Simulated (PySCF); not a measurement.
# Bi (quartet) at other levels of theory, part 2 of 2

PySCF 2.14.0; each run moves one setting of the base script, with the edits that it forces. The steps go on from the part before.

### 4 Mn15 (UKS)

Edit 2 changes functional: none (Hartree–Fock) → mn15; SCF type: UHF → UKS; step after the SCF: mp2 → analyze.

Input file input.py:

```python
from pyscf import gto, dft

mol = gto.M(
    atom='Bi 0 0 0',
    basis='x2c-svpall',
    charge=0,
    spin=3,
    symmetry=True,
    verbose=4,
)
mf = dft.UKS(mol, xc='mn15')
mf = mf.sfx2c1e()
mf.kernel()
mf.analyze()
print('orbital energies (hartree):', [e[max(0, n-3):n+3].round(4) for e, n in zip(mf.mo_energy, mol.nelec)])
```

On the command line:

```sh
> python input.py
```

Output:

```text
[lines on the frontier levels of each cycle are left out]
[... 57 set-up lines left out, the same as in an earlier log ...]
XC functionals = mn15
    H. S. Yu, X. He, S. L. Li, and D. G. Truhlar.,  Chem. Sci. 7, 5032-5051 (2016)
    H. S. Yu, X. He, S. L. Li, and D. G. Truhlar.,  Chem. Sci. 7, 5032-5051 (2016)
[... 17 set-up lines left out, the same as in an earlier log ...]
init E= -21552.3567176718

cycle= 1 E= -21552.8421171185  delta_E= -0.485  |g|= 0.0953  |ddm|= 1.16
cycle= 2 E= -21552.8457830138  delta_E= -0.00367  |g|= 0.0388  |ddm|= 0.235
cycle= 3 E= -21552.8461361883  delta_E= -0.000353  |g|= 0.00907  |ddm|= 0.0604
cycle= 4 E= -21552.8461595472  delta_E= -2.34e-05  |g|= 0.000304  |ddm|= 0.0136
cycle= 5 E= -21552.8461596088  delta_E= -6.17e-08  |g|= 1.78e-05  |ddm|= 0.00111
cycle= 6 E= -21552.8461596091  delta_E= -2.33e-10  |g|= 2.86e-06  |ddm|= 8.15e-05
Extra cycle  E= -21552.8461596091  delta_E= -1.09e-11  |g|= 1.68e-06  |ddm|= 1.77e-05
converged SCF energy = -21552.8461596091  <S^2> = 3.7515811  2S+1 = 4.0007905
**** SCF Summaries ****
Total Energy =                      -21552.846159609071037
Nuclear Repulsion Energy =               0.000000000000000
One-electron Energy =               -29438.184623651173752
Two-electron Energy =                 7885.338464042102714
Two-electron Coulomb Energy =         8303.012987098803933
DFT Exchange-Correlation Energy =     -417.674523056701219
TODO: total wave-function symmetry for SO3
alpha occupancy for each irrep:    s+0  p-1  p+0  p+1  d-2  d-1  d+0  d+1  d+2  f-3  f-2  f-1  f+0  f+1  f+2  f+3
                                    12    0    0    0    0    0    0    0    0    0    0    0    0    0    0    0
beta  occupancy for each irrep:    s+0  p-1  p+0  p+1  d-2  d-1  d+0  d+1  d+2  f-3  f-2  f-1  f+0  f+1  f+2  f+3
                                    12    0    0    0    0    0    0    0    0    0    0    0    0    0    0    0
**** MO energy ****
alpha MO #1 (s+0 #1), energy= -3327.56337905909 occ= 1
alpha MO #2 (s+0 #2), energy= -593.827654671837 occ= 1
alpha MO #3 (p-1 #1), energy= -511.973164350346 occ= 1
alpha MO #4 (p+0 #1), energy= -511.973164350367 occ= 1
alpha MO #5 (p+1 #1), energy= -511.973164350358 occ= 1
alpha MO #6 (s+0 #3), energy= -142.295191872788 occ= 1
alpha MO #7 (p-1 #2), energy= -119.172598920159 occ= 1
alpha MO #8 (p+0 #2), energy= -119.172598920197 occ= 1
alpha MO #9 (p+1 #2), energy= -119.172598920218 occ= 1
alpha MO #10 (d-2 #1), energy= -94.3906399253547 occ= 1
alpha MO #11 (d-1 #1), energy= -94.390639925345 occ= 1
alpha MO #12 (d+0 #1), energy= -94.3906399253314 occ= 1
alpha MO #13 (d+1 #1), energy= -94.3906399253306 occ= 1
alpha MO #14 (d+2 #1), energy= -94.3906399253685 occ= 1
alpha MO #15 (s+0 #4), energy= -32.1409543426098 occ= 1
alpha MO #16 (p-1 #3), energy= -24.6072817216571 occ= 1
alpha MO #17 (p+0 #3), energy= -24.6072817216091 occ= 1
alpha MO #18 (p+1 #3), energy= -24.6072817216165 occ= 1
alpha MO #19 (d+2 #2), energy= -15.6253021595103 occ= 1
alpha MO #20 (d-2 #2), energy= -15.6253021588912 occ= 1
alpha MO #21 (d-1 #2), energy= -15.6253021593492 occ= 1
alpha MO #22 (d+0 #2), energy= -15.6253021592479 occ= 1
alpha MO #23 (d+1 #2), energy= -15.6253021593079 occ= 1
alpha MO #24 (s+0 #5), energy= -5.92226163882019 occ= 1
alpha MO #25 (f-3 #1), energy= -5.70132943127505 occ= 1
alpha MO #26 (f-2 #1), energy= -5.701329431252 occ= 1
alpha MO #27 (f-1 #1), energy= -5.70132943128345 occ= 1
alpha MO #28 (f+0 #1), energy= -5.70132943126092 occ= 1
alpha MO #29 (f+1 #1), energy= -5.70132943126987 occ= 1
alpha MO #30 (f+2 #1), energy= -5.70132943125882 occ= 1
alpha MO #31 (f+3 #1), energy= -5.70132943127306 occ= 1
alpha MO #32 (p-1 #4), energy= -3.6633631346826 occ= 1
alpha MO #33 (p+0 #4), energy= -3.66336313468325 occ= 1
alpha MO #34 (p+1 #4), energy= -3.66336313469813 occ= 1
alpha MO #35 (d-2 #3), energy= -1.07720133875827 occ= 1
alpha MO #36 (d-1 #3), energy= -1.07720133896156 occ= 1
alpha MO #37 (d+0 #3), energy= -1.07720133898843 occ= 1
alpha MO #38 (d+1 #3), energy= -1.07720133867944 occ= 1
alpha MO #39 (d+2 #3), energy= -1.0772013388289 occ= 1
alpha MO #40 (s+0 #6), energy= -0.641241814903801 occ= 1
alpha MO #41 (p-1 #5), energy= -0.241778421783953 occ= 1
alpha MO #42 (p+0 #5), energy= -0.241778421682734 occ= 1
alpha MO #43 (p+1 #5), energy= -0.241778421718549 occ= 1
alpha MO #44 (s+0 #7), energy= 0.208860947035991 occ= 0
alpha MO #45 (d-2 #4), energy= 0.342436060188911 occ= 0
alpha MO #46 (d-1 #4), energy= 0.342436060343023 occ= 0
alpha MO #47 (d+0 #4), energy= 0.342436060381781 occ= 0
alpha MO #48 (d+1 #4), energy= 0.342436059797355 occ= 0
alpha MO #49 (d+2 #4), energy= 0.342436060300723 occ= 0
alpha MO #50 (p-1 #6), energy= 0.408111562927743 occ= 0
alpha MO #51 (p+0 #6), energy= 0.408111563003013 occ= 0
alpha MO #52 (p+1 #6), energy= 0.408111562991259 occ= 0
alpha MO #53 (f-3 #2), energy= 1.62413969070735 occ= 0
alpha MO #54 (f-2 #2), energy= 1.6241396907001 occ= 0
alpha MO #55 (f-1 #2), energy= 1.62413969070331 occ= 0
alpha MO #56 (f+0 #2), energy= 1.62413969071614 occ= 0
alpha MO #57 (f+1 #2), energy= 1.62413969072238 occ= 0
alpha MO #58 (f+2 #2), energy= 1.62413969070123 occ= 0
alpha MO #59 (f+3 #2), energy= 1.62413969070791 occ= 0
alpha MO #60 (p-1 #7), energy= 3.82882649663264 occ= 0
alpha MO #61 (p+0 #7), energy= 3.82882649662567 occ= 0
alpha MO #62 (p+1 #7), energy= 3.82882649664623 occ= 0
beta  MO #1 (s+0 #1), energy= -3327.56317524462 occ= 1
beta  MO #2 (s+0 #2), energy= -593.824133536363 occ= 1
beta  MO #3 (p-1 #1), energy= -511.972012338 occ= 1
beta  MO #4 (p+0 #1), energy= -511.972012338021 occ= 1
beta  MO #5 (p+1 #1), energy= -511.972012338012 occ= 1
beta  MO #6 (s+0 #3), energy= -142.294870752529 occ= 1
beta  MO #7 (p-1 #2), energy= -119.172371663883 occ= 1
beta  MO #8 (p+0 #2), energy= -119.172371663921 occ= 1
beta  MO #9 (p+1 #2), energy= -119.172371663942 occ= 1
beta  MO #10 (d-2 #1), energy= -94.3910421489127 occ= 1
beta  MO #11 (d-1 #1), energy= -94.3910421489028 occ= 1
beta  MO #12 (d+0 #1), energy= -94.3910421488894 occ= 1
beta  MO #13 (d+1 #1), energy= -94.3910421488885 occ= 1
beta  MO #14 (d+2 #1), energy= -94.3910421489264 occ= 1
beta  MO #15 (s+0 #4), energy= -32.1409614664608 occ= 1
beta  MO #16 (p-1 #3), energy= -24.6058429571154 occ= 1
beta  MO #17 (p+0 #3), energy= -24.6058429570673 occ= 1
beta  MO #18 (p+1 #3), energy= -24.6058429570744 occ= 1
beta  MO #19 (d-1 #2), energy= -15.6249143667803 occ= 1
beta  MO #20 (d+0 #2), energy= -15.6249143666791 occ= 1
beta  MO #21 (d+1 #2), energy= -15.6249143667391 occ= 1
beta  MO #22 (d+2 #2), energy= -15.6249143669414 occ= 1
beta  MO #23 (d-2 #2), energy= -15.6249143663223 occ= 1
beta  MO #24 (s+0 #5), energy= -5.91931467435908 occ= 1
beta  MO #25 (f-3 #1), energy= -5.70120547587308 occ= 1
beta  MO #26 (f-2 #1), energy= -5.70120547585006 occ= 1
beta  MO #27 (f-1 #1), energy= -5.70120547588151 occ= 1
beta  MO #28 (f+0 #1), energy= -5.70120547585898 occ= 1
beta  MO #29 (f+1 #1), energy= -5.70120547586791 occ= 1
beta  MO #30 (f+2 #1), energy= -5.70120547585686 occ= 1
beta  MO #31 (f+3 #1), energy= -5.70120547587113 occ= 1
beta  MO #32 (p-1 #4), energy= -3.65800360385129 occ= 1
beta  MO #33 (p+0 #4), energy= -3.65800360385217 occ= 1
beta  MO #34 (p+1 #4), energy= -3.6580036038657 occ= 1
beta  MO #35 (d-1 #3), energy= -1.06308957661743 occ= 1
beta  MO #36 (d+0 #3), energy= -1.06308957664016 occ= 1
beta  MO #37 (d-2 #3), energy= -1.06308957641019 occ= 1
beta  MO #38 (d+1 #3), energy= -1.06308957632689 occ= 1
beta  MO #39 (d+2 #3), energy= -1.06308957647867 occ= 1
beta  MO #40 (s+0 #6), energy= -0.546745412404833 occ= 1
beta  MO #41 (p-1 #5), energy= -0.06004114716246 occ= 0
beta  MO #42 (p+0 #5), energy= -0.0600411470607809 occ= 0
beta  MO #43 (p+1 #5), energy= -0.0600411470836324 occ= 0
beta  MO #44 (s+0 #7), energy= 0.292677576145055 occ= 0
beta  MO #45 (d+1 #4), energy= 0.420826630436709 occ= 0
beta  MO #46 (d-2 #4), energy= 0.420826630836825 occ= 0
beta  MO #47 (d-1 #4), energy= 0.420826630993738 occ= 0
beta  MO #48 (d+0 #4), energy= 0.42082663102686 occ= 0
beta  MO #49 (d+2 #4), energy= 0.420826630944446 occ= 0
beta  MO #50 (p-1 #6), energy= 0.509076650006516 occ= 0
beta  MO #51 (p+0 #6), energy= 0.509076650082072 occ= 0
beta  MO #52 (p+1 #6), energy= 0.509076650071941 occ= 0
beta  MO #53 (f-3 #2), energy= 1.64440481910897 occ= 0
beta  MO #54 (f-2 #2), energy= 1.64440481910089 occ= 0
beta  MO #55 (f-1 #2), energy= 1.64440481910265 occ= 0
beta  MO #56 (f+0 #2), energy= 1.64440481911611 occ= 0
beta  MO #57 (f+1 #2), energy= 1.64440481912339 occ= 0
beta  MO #58 (f+2 #2), energy= 1.64440481910195 occ= 0
beta  MO #59 (f+3 #2), energy= 1.64440481910953 occ= 0
beta  MO #60 (p-1 #7), energy= 3.86511750959277 occ= 0
beta  MO #61 (p+0 #7), energy= 3.86511750958602 occ= 0
beta  MO #62 (p+1 #7), energy= 3.86511750960893 occ= 0
 ** Mulliken pop alpha/beta on meta-lowdin orthogonal AOs **
 ** Mulliken pop       alpha | beta **
pop of  0 Bi 1s        1.00000 | 1.00000
pop of  0 Bi 2s        1.00000 | 1.00000
pop of  0 Bi 3s        1.00000 | 1.00000
pop of  0 Bi 4s        0.99999 | 0.99999
pop of  0 Bi 5s        0.99997 | 0.99997
pop of  0 Bi 6s        0.99911 | 0.99789
pop of  0 Bi 7s        0.00093 | 0.00215
pop of  0 Bi 2px       1.00000 | 1.00000
pop of  0 Bi 2py       1.00000 | 1.00000
pop of  0 Bi 2pz       1.00000 | 1.00000
pop of  0 Bi 3px       1.00000 | 1.00000
pop of  0 Bi 3py       1.00000 | 1.00000
pop of  0 Bi 3pz       1.00000 | 1.00000
pop of  0 Bi 4px       0.99989 | 0.99988
pop of  0 Bi 4py       0.99989 | 0.99988
pop of  0 Bi 4pz       0.99989 | 0.99988
pop of  0 Bi 5px       0.99997 | 0.99997
pop of  0 Bi 5py       0.99997 | 0.99997
pop of  0 Bi 5pz       0.99997 | 0.99997
pop of  0 Bi 6px       0.99865 | 0.00001
pop of  0 Bi 6py       0.99865 | 0.00001
pop of  0 Bi 6pz       0.99865 | 0.00001
pop of  0 Bi 7px       0.00136 | 0.00001
pop of  0 Bi 7py       0.00136 | 0.00001
pop of  0 Bi 7pz       0.00136 | 0.00001
pop of  0 Bi 8px       0.00014 | 0.00013
pop of  0 Bi 8py       0.00014 | 0.00013
pop of  0 Bi 8pz       0.00014 | 0.00013
pop of  0 Bi 3dxy      1.00000 | 1.00000
pop of  0 Bi 3dyz      1.00000 | 1.00000
pop of  0 Bi 3dz^2     1.00000 | 1.00000
pop of  0 Bi 3dxz      1.00000 | 1.00000
pop of  0 Bi 3dx2-y2    1.00000 | 1.00000
pop of  0 Bi 4dxy      0.99999 | 0.99999
pop of  0 Bi 4dyz      0.99999 | 0.99999
pop of  0 Bi 4dz^2     0.99999 | 0.99999
pop of  0 Bi 4dxz      0.99999 | 0.99999
pop of  0 Bi 4dx2-y2    0.99999 | 0.99999
pop of  0 Bi 5dxy      0.99952 | 0.99997
pop of  0 Bi 5dyz      0.99952 | 0.99997
pop of  0 Bi 5dz^2     0.99952 | 0.99997
pop of  0 Bi 5dxz      0.99952 | 0.99997
pop of  0 Bi 5dx2-y2    0.99952 | 0.99997
pop of  0 Bi 6dxy      0.00050 | 0.00005
pop of  0 Bi 6dyz      0.00050 | 0.00005
pop of  0 Bi 6dz^2     0.00050 | 0.00005
pop of  0 Bi 6dxz      0.00050 | 0.00005
pop of  0 Bi 6dx2-y2    0.00050 | 0.00005
pop of  0 Bi 4f-3      0.99996 | 0.99996
pop of  0 Bi 4f-2      0.99996 | 0.99996
pop of  0 Bi 4f-1      0.99996 | 0.99996
pop of  0 Bi 4f+0      0.99996 | 0.99996
pop of  0 Bi 4f+1      0.99996 | 0.99996
pop of  0 Bi 4f+2      0.99996 | 0.99996
pop of  0 Bi 4f+3      0.99996 | 0.99996
pop of  0 Bi 5f-3      0.00004 | 0.00004
pop of  0 Bi 5f-2      0.00004 | 0.00004
pop of  0 Bi 5f-1      0.00004 | 0.00004
pop of  0 Bi 5f+0      0.00004 | 0.00004
pop of  0 Bi 5f+1      0.00004 | 0.00004
pop of  0 Bi 5f+2      0.00004 | 0.00004
pop of  0 Bi 5f+3      0.00004 | 0.00004
In total            43.00000 | 40.00000
 ** Mulliken atomic charges   ( Nelec_alpha | Nelec_beta ) **
charge of  0Bi =     -0.00000  (    43.00000     40.00000 )
Dipole moment(X, Y, Z, Debye):  0.00000,  0.00000,  0.00000
orbital energies (hartree): [array([-0.2418, -0.2418, -0.2418,  0.2089,  0.3424,  0.3424]), array([-1.0631, -1.0631, -0.5467, -0.06  , -0.06  , -0.06  ])]
```

It took 5.8 s on 1 thread, shared host.

Result: E(SCF) = -21552.846160 Eh, 6 cycles, ⟨S²⟩ = 3.752.

### 5 Frozen orbitals none

Edit 3 changes frozen orbitals: 34 → none.

Input file input.py:

```python
from pyscf import gto, scf, mp

mol = gto.M(
    atom='Bi 0 0 0',
    basis='x2c-svpall',
    charge=0,
    spin=3,
    symmetry=True,
    verbose=4,
)
mf = scf.UHF(mol)
mf = mf.sfx2c1e()
mf.kernel()
mp.MP2(mf).kernel()
mf.dip_moment()
print('orbital energies (hartree):', [e[max(0, n-3):n+3].round(4) for e, n in zip(mf.mo_energy, mol.nelec)])
```

On the command line:

```sh
> python input.py
```

Output, shortened:

```text
[lines on the frontier levels of each cycle are left out]
[... 62 set-up lines left out, the same as in an earlier log ...]
init E= -21532.0381463428

cycle= 1 E= -21532.6406762324  delta_E= -0.603  |g|= 0.087  |ddm|= 1.09
cycle= 2 E= -21532.6479595122  delta_E= -0.00728  |g|= 0.0271  |ddm|= 0.294
cycle= 3 E= -21532.6484812059  delta_E= -0.000522  |g|= 0.0101  |ddm|= 0.0766
cycle= 4 E= -21532.6485108483  delta_E= -2.96e-05  |g|= 0.00121  |ddm|= 0.0141
cycle= 5 E= -21532.6485115659  delta_E= -7.18e-07  |g|= 0.000166  |ddm|= 0.00249
cycle= 6 E= -21532.6485116019  delta_E= -3.6e-08  |g|= 4.17e-05  |ddm|= 0.00109
cycle= 7 E= -21532.6485116047  delta_E= -2.87e-09  |g|= 2.9e-06  |ddm|= 0.000398
cycle= 8 E= -21532.6485116047  delta_E= 7.28e-12  |g|= 2.52e-07  |ddm|= 2.26e-05
Extra cycle  E= -21532.6485116047  delta_E=    0  |g|= 6.36e-08  |ddm|= 7.72e-07
converged SCF energy = -21532.6485116047  <S^2> = 3.7567469  2S+1 = 4.003372

******** <class 'pyscf.mp.ump2.UMP2'> ********
nocc = (np.int64(43), np.int64(40)), nmo = (62, 62)
E(UMP2) = -21533.0244044903  E_corr = -0.375892885627772
E(SCS-UMP2) = -21532.9756427945  E_corr = -0.327131189805792
E_corr(same-spin) = -0.143008007247155
E_corr(oppo-spin) = -0.232884878380617
Dipole moment(X, Y, Z, Debye):  0.00000,  0.00000,  0.00000
orbital energies (hartree): [array([-0.3164, -0.3164, -0.3164,  0.3341,  0.4584,  0.4584]), array([-1.2936, -1.2936, -0.5721,  0.0507,  0.0507,  0.0507])]
```

Wall time 3.5 s (1 thread, shared host).

Outcome: E(SCF) = -21532.648512 Eh (no change), 8 cycles, E(MP2) − E(SCF) = -0.37589 Eh, ⟨S²⟩ = 3.757.

### 6 All runs together

This closing draws on all 2 parts.

| run | E(SCF) (hartree) | from base (eV) | cycles | gap, α spin (eV) | after the SCF |
| --- | --- | --- | --- | --- | --- |
| base | -21532.648512 | 0 | 8 | 17.70 | MP2 correlation -8.081 eV, core frozen |
| slater, (UKS) (poor choice) | -21517.214788 | not comparable | 6 | 9.13 | n/a |
| mn15 (UKS) | -21552.846160 | not comparable | 6 | 12.26 | n/a |
| frozen orbitals none | -21532.648512 | 0.0000 | 8 | 17.70 | MP2 correlation -10.229 eV |

Wall time on 1 thread, shared host, start-up included: base 3.3 s; slater, (UKS) (poor choice) 3.8 s; mn15 (UKS) 5.8 s; frozen orbitals none 3.5 s.

What this shows: A lower total energy from another functional means nothing by itself. Rows marked «poor choice» come from settings spoiled on purpose.
